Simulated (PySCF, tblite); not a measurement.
# C5H14AsGa: geometry, infrared bands and NMR shifts, part 2 of 2

tblite 0.8.0 and PySCF 2.14.0. Atoms count from 0. Earlier steps stand in the parts before.

### Step 3. Infrared spectrum with GFN2-xTB

What the job is given:

```
{"job": {"kind": "ir", "xc": "GFN2-xTB", "basis": "xTB"}, "charge": 0, "multiplicity": 1}
C     -2.940971     0.784476    -0.886124
C     -2.877981     0.409039     0.390371
Ga    -2.292708    -1.470863     0.801800
As     0.000175    -1.154696    -0.634584
C      0.759243    -0.053008     0.810373
C      1.783803     1.004724     0.408350
C      3.054344     0.396120    -0.168730
H     -3.233826     1.776290    -1.210397
H     -2.718377     0.077866    -1.683903
H     -3.133235     1.159796     1.140814
H     -1.540588    -1.815730     2.143158
H     -2.950619    -2.687324     0.073300
H      1.241496    -1.923943    -0.981156
H      0.260489    -0.194614    -1.755468
H     -0.098914     0.434576     1.295489
H      1.191603    -0.737581     1.550098
H      2.039211     1.600216     1.289280
H      1.336562     1.678887    -0.330038
H      2.831710    -0.132056    -1.097682
H      3.494194    -0.307479     0.536043
H      3.785469     1.172248    -0.382059
```

The log of the run:

```text
mode    cm-1     km/mol
  1      23.6      0.16
  2      39.4      0.17
  3      55.7      1.11
  4      68.7      0.10
  5      96.9      0.42
  6     107.8      9.12
  7     126.3      4.20
  8     178.5      2.02
  9     206.4      2.11
 10     239.4      2.25
 11     275.2      0.45
 12     347.4     26.68
 13     365.8     13.26
 14     393.2      1.72
 15     431.3     83.06
 16     505.1    134.17
 17     527.0    430.33
 18     541.5     40.79
 19     625.8      3.25
 20     710.8    360.06
 21     724.2     67.80
 22     813.5     54.66
 23     854.9     19.70
 24     912.1     20.27
 25     932.0      0.77
 26     976.0     16.90
 27     989.5    223.32
 28    1029.6     16.94
 29    1035.2     18.87
 30    1064.2      3.14
 31    1111.3      5.52
 32    1195.9      3.90
 33    1238.1      4.56
 34    1242.3      5.40
 35    1274.4      1.26
 36    1339.7      2.95
 37    1399.3      1.32
 38    1406.5      7.88
 39    1432.1      0.18
 40    1481.0      2.63
 41    1488.7      5.08
 42    1494.2      5.04
 43    1564.4    266.32
 44    1615.0    131.50
 45    1643.4    477.60
 46    1905.7    713.54
 47    1922.8    566.39
 48    2865.0     49.80
 49    2904.7     27.69
 50    2929.5     56.19
 51    2934.3     39.61
 52    2955.8     31.91
 53    2960.1     38.22
 54    2983.1     62.28
 55    3022.4      2.05
 56    3023.0    106.94
 57    3040.3     32.98
```

Which atoms move in the most intense modes:

```
cm⁻¹  km/mol                        atoms
 505   134.2  C1 51 %, Ga2 13 %, H10 11 %
 527   430.3  H11 46 %, H10 31 %, C1 11 %
 711   360.1           H10 53 %, H11 44 %
 990   223.3           H12 48 %, H13 47 %
1564   266.3           H10 82 %, H11 11 %
1643   477.6                     H11 84 %
1906   713.5                     H12 97 %
1923   566.4                     H13 97 %
```

### Step 4. Nuclear shieldings: PBE0/pcSseg-1

The job, as its differences from that of step 3:

```diff
@@ -1,2 +1,2 @@
-{"job": {"kind": "ir", "xc": "GFN2-xTB", "basis": "xTB"}, "charge": 0, "multiplicity": 1}
+{"job": {"kind": "nmr", "xc": "PBE0", "basis": "pcSseg-1"}, "charge": 0, "multiplicity": 1}
 C     -2.940971     0.784476    -0.886124
```

With the program's defaults for keys left out, this is: GIAO PBE0/pcSseg-1 NMR shielding, non-relativistic, gas phase.

The log of the run:

```text
coarse grid: 75256 points
cycle   1  E = -4358.2671806356  dE = -1.049e+00  |g| = 1.228e+00  |ddm| = 4.093e+00
cycle   2  E = -4358.2042172662  dE =  6.296e-02  |g| = 1.291e+00  |ddm| = 1.268e+00
cycle   3  E = -4358.3865403667  dE = -1.823e-01  |g| = 1.547e-01  |ddm| = 8.517e-01
cycle   4  E = -4358.3900932141  dE = -3.553e-03  |g| = 5.269e-02  |ddm| = 1.489e-01
cycle   5  E = -4358.3906718358  dE = -5.786e-04  |g| = 1.670e-02  |ddm| = 4.888e-02
cycle   6  E = -4358.3907406434  dE = -6.881e-05  |g| = 3.300e-03  |ddm| = 1.541e-02
cycle   7  E = -4358.3907427772  dE = -2.134e-06  |g| = 1.074e-03  |ddm| = 3.396e-03
final grid: 157616 points
cycle   8  E = -4358.3906689330  dE =  1.028e-07  |g| = 1.461e-03  |ddm| = 3.326e-03
cycle   9  E = -4358.3906682959  dE =  6.370e-07  |g| = 2.149e-03  |ddm| = 2.996e-03
cycle  10  E = -4358.3906694816  dE = -1.186e-06  |g| = 2.136e-04  |ddm| = 1.766e-03
cycle  11  E = -4358.3906694938  dE = -1.219e-08  |g| = 3.143e-05  |ddm| = 1.931e-04
cycle  12  E = -4358.3906694940  dE = -2.156e-10  |g| = 9.049e-06  |ddm| = 3.550e-05
converged SCF energy = -4358.3906694940

GIAO shielding tensors (ppm)
atom      isotropic    diamagn.    paramagn.     s11        s22        s33       span
  0 C       39.459     254.805    -215.347    -89.589     52.724    155.241    244.830
  1 C       30.644     261.026    -230.382    -96.661     13.932    174.661    271.322
  2 Ga    1442.025    2636.738   -1194.713   1414.485   1435.674   1475.915     61.430
  3 As    1659.140    2880.860   -1221.719   1414.008   1743.967   1819.446    405.437
  4 C      157.480     253.249     -95.769    138.558    152.770    181.113     42.555
  5 C      157.136     247.705     -90.568    144.634    154.923    171.852     27.218
  6 C      171.271     247.951     -76.680    158.189    170.565    185.059     26.869
  7 H       24.924      29.535      -4.611     21.355     24.748     28.669      7.314
  8 H       25.366      32.562      -7.196     20.170     24.900     31.028     10.858
  9 H       24.375      31.613      -7.238     21.494     24.886     26.744      5.250
 10 H       26.578      28.894      -2.317     19.743     24.334     35.656     15.913
 11 H       26.450      28.153      -1.703     19.951     22.385     37.016     17.065
 12 H       27.642      32.125      -4.483     20.360     23.224     39.342     18.983
 13 H       28.895      33.444      -4.549     22.709     24.134     39.842     17.133
 14 H       29.369      35.033      -5.664     21.956     30.679     35.474     13.518
 15 H       30.071      33.781      -3.710     24.838     29.199     36.175     11.337
 16 H       29.646      30.915      -1.269     23.680     28.162     37.095     13.415
 17 H       30.415      33.189      -2.773     25.502     30.108     35.636     10.134
 18 H       30.377      31.449      -1.072     24.634     32.511     33.985      9.352
 19 H       31.023      29.745       1.278     26.805     28.864     37.400     10.596
 20 H       30.431      27.869       2.562     25.658     27.098     38.537     12.880
```

Wall time 2.3 min (1 thread of Arm Neoverse N1, shared host); peak memory 1.2 GiB.

The references, computed at this level on geometries of the same kind, shield at (ppm): 1H TMS 31.72, 13C TMS 186.9, 75As AsH3 1989. Their shielding less the atom's gives the shift. The references are single molecules in the gas phase. Shifts against hydride references such as AlH4− lie on their own scale. Atoms listed in one row are averaged.

```
        atoms                             environment  σ (ppm)  δ (ppm)
           C1                               alkene CH     30.6    156.3
           C0                    terminal =CH2 carbon     39.5    147.5
           C5                                 sp3 CH2    157.1     29.8
           C4                    sp3 CH2 bonded to As    157.5     29.4
           C6                           methyl carbon    171.3     15.7
           H9                hydrogen on an alkene CH    24.37     7.34
           H7      hydrogen on a terminal =CH2 carbon    24.92     6.79
           H8      hydrogen on a terminal =CH2 carbon    25.37     6.35
     H10, H11        hydrogen on a Ga bonded to C, As    26.51     5.20
     H12, H13  hydrogen on an arsenic bonded to C, Ga    28.27     3.45
     H14, H15     hydrogen on an sp3 CH2 bonded to As    29.72     2.00
     H16, H17                  hydrogen on an sp3 CH2    30.03     1.69
H18, H19, H20             hydrogen on a methyl carbon    30.61     1.11
          Ga2                 Ga bonded to C, As, 2 H     1442        –
          As3            arsenic bonded to C, Ga, 2 H     1659      330
```

The run also stored atomic charges by several schemes (e):

```
atoms  Mulliken    IAO  Hirshfeld  ESP fit
   C0     -0.18  -0.29      -0.11    -0.38
   C1     -0.54  -0.41      -0.17    -0.29
  Ga2      0.52   0.29       0.27     0.56
  As3     -0.08   0.40       0.25    -0.07
   C4     -0.38  -0.42      -0.11     0.00
   C5     -0.24  -0.24      -0.07     0.13
   C6     -0.28  -0.42      -0.12    -0.32
```

Mayer bond orders: C0–C1 1.94, C1–Ga2 0.75, Ga2–As3 0.25, As3–C4 1.00, C4–C5 1.03, C5–C6 1.05.

Orbitals, density, ELF and potential are computed afterwards from the orbital file.

Frontier orbitals at PBE0/pcSseg-1, with the share of their density that lies nearest to each atom:

```
orbital  energy (eV)                                    lies on
   HOMO        -7.33  H11 25 %; C0, C1 about 21 % each; As3 7 %
   LUMO        -0.82                Ga2 24 %; As3 13 %; C0 10 %
```

ELF in a plane through or near 4 of the atoms.

Values, 10 rows by 14 columns:
```
0.00 0.00 0.00 0.00 0.00 0.00 0.00 0.00 0.00 0.00 0.00 0.00 0.00 0.00
0.00 0.00 0.00 0.00 0.00 0.00 0.00 0.00 0.00 0.00 0.04 0.00 0.00 0.00
0.00 0.00 0.00 0.00 0.00 0.19 0.02 0.00 0.02 0.66 1.00 0.51 0.00 0.00
0.00 0.00 0.77 0.73 0.02 0.96 0.34 0.00 0.26 0.58 0.76 0.34 0.04 0.00
0.00 0.03 0.98 0.96 0.49 0.34 0.04 0.08 0.07 0.56 0.64 0.64 0.14 0.00
0.00 0.00 0.09 0.62 0.57 0.07 0.70 0.32 0.35 0.20 0.24 0.12 0.00 0.00
0.00 0.00 0.19 0.94 0.25 0.04 0.40 0.37 0.52 0.20 0.34 0.46 0.04 0.00
0.00 0.00 0.00 0.01 0.00 0.01 0.05 0.20 0.10 0.35 0.99 0.98 0.16 0.00
0.00 0.00 0.00 0.00 0.00 0.00 0.00 0.00 0.01 0.08 0.73 0.54 0.00 0.00
0.00 0.00 0.00 0.00 0.00 0.00 0.00 0.00 0.00 0.00 0.00 0.00 0.00 0.00
```
The map spans 13.0 Å across and 10.0 Å up, centred on the molecule. Atoms in the plane (x, y in Å): C0 (2.9, 1.4), C6 (-3.1, 0.2), H7 (3.0, 2.4), H20 (-3.9, 0.9).

log10 of the density (e/Å³) in the same plane.

Ten even steps from '0' (-4.0) to '9' (1.2):
```
0000000000000000000000000000
0000000000000000000110000000
0000000000000000011222100000
0000000001110000123444310000
0000011123332111245666431000
0001223334443212346786532000
0013445445654333456887542100
0023566656665433467987543100
0024577776665554456776543100
0024567986666665556666442100
0023467876567776656665432100
0013457765567787666665432100
0012345554456777667776432100
0001234433455666667776543100
0000112222334444556676542100
0000000111223334445665432100
0000000000011222334444321000
0000000000000001222332210000
0000000000000000111111100000
0000000000000000000000000000
```
The map spans 13.0 Å across and 10.0 Å up, centred on the molecule. Atoms in the plane (x, y in Å): C0 (2.9, 1.4), C6 (-3.1, 0.2), H7 (3.0, 2.4), H20 (-3.9, 0.9).

On the surface of density 0.002 e/bohr³ the electrostatic potential runs from -0.92 to 1.06 V.

### Step 5. Results

What follows sums up all 2 parts.

```
                                                              quantity                                               value
                             strongest single infrared mode (GFN2-xTB)                               1906 cm⁻¹, 714 km/mol
                                          zero-point energy (GFN2-xTB)                                       99.5 kcal/mol
                                13C shifts against TMS (PBE0/pcSseg-1)                  156.3, 147.5, 29.8, 29.4, 15.7 ppm
1H shifts against TMS (PBE0/pcSseg-1, means over atoms taken as alike)  7.34, 6.79, 6.35, 5.20, 3.45, 2.00, 1.69, 1.11 ppm
                              75As shifts against AsH3 (PBE0/pcSseg-1)                                             330 ppm
                                      shieldings of Ga (PBE0/pcSseg-1)                                      Ga2 1442.0 ppm
                                 surface potential, least and greatest                                  -0.92 V and 1.06 V
```

**Reading.** Relaxing lowered the energy by 1.193 eV in 291 steps; the close pair that moved most is Ga2–As3, from 2.448 to 2.724 Å. No mode is imaginary among the 57: a minimum at this level. The strongest single mode, at 1906 cm⁻¹, moves mainly H12. GFN2-xTB is a fitted tight-binding method: band positions and strengths are rough. Its intensities can rank the bands wrongly. The most deshielded carbon is C1 (alkene CH), at 156.3 ppm: an sp2 carbon of a C=C bond. The most deshielded hydrogen is H9 (hydrogen on an alkene CH), at 7.34 ppm: olefinic region. At PBE0/pcSseg-1: Shielding is most anisotropic at As3 (span 405 ppm, paramagnetic term -1222 ppm). By nearest atom (PBE0/pcSseg-1), the HOMO sits on H11 25 %; C0, C1 about 21 % each and the LUMO on Ga2 24 %; As3 13 %. Spin-orbit coupling is left out, which matters for shieldings and couplings at and beside the heavy atoms.
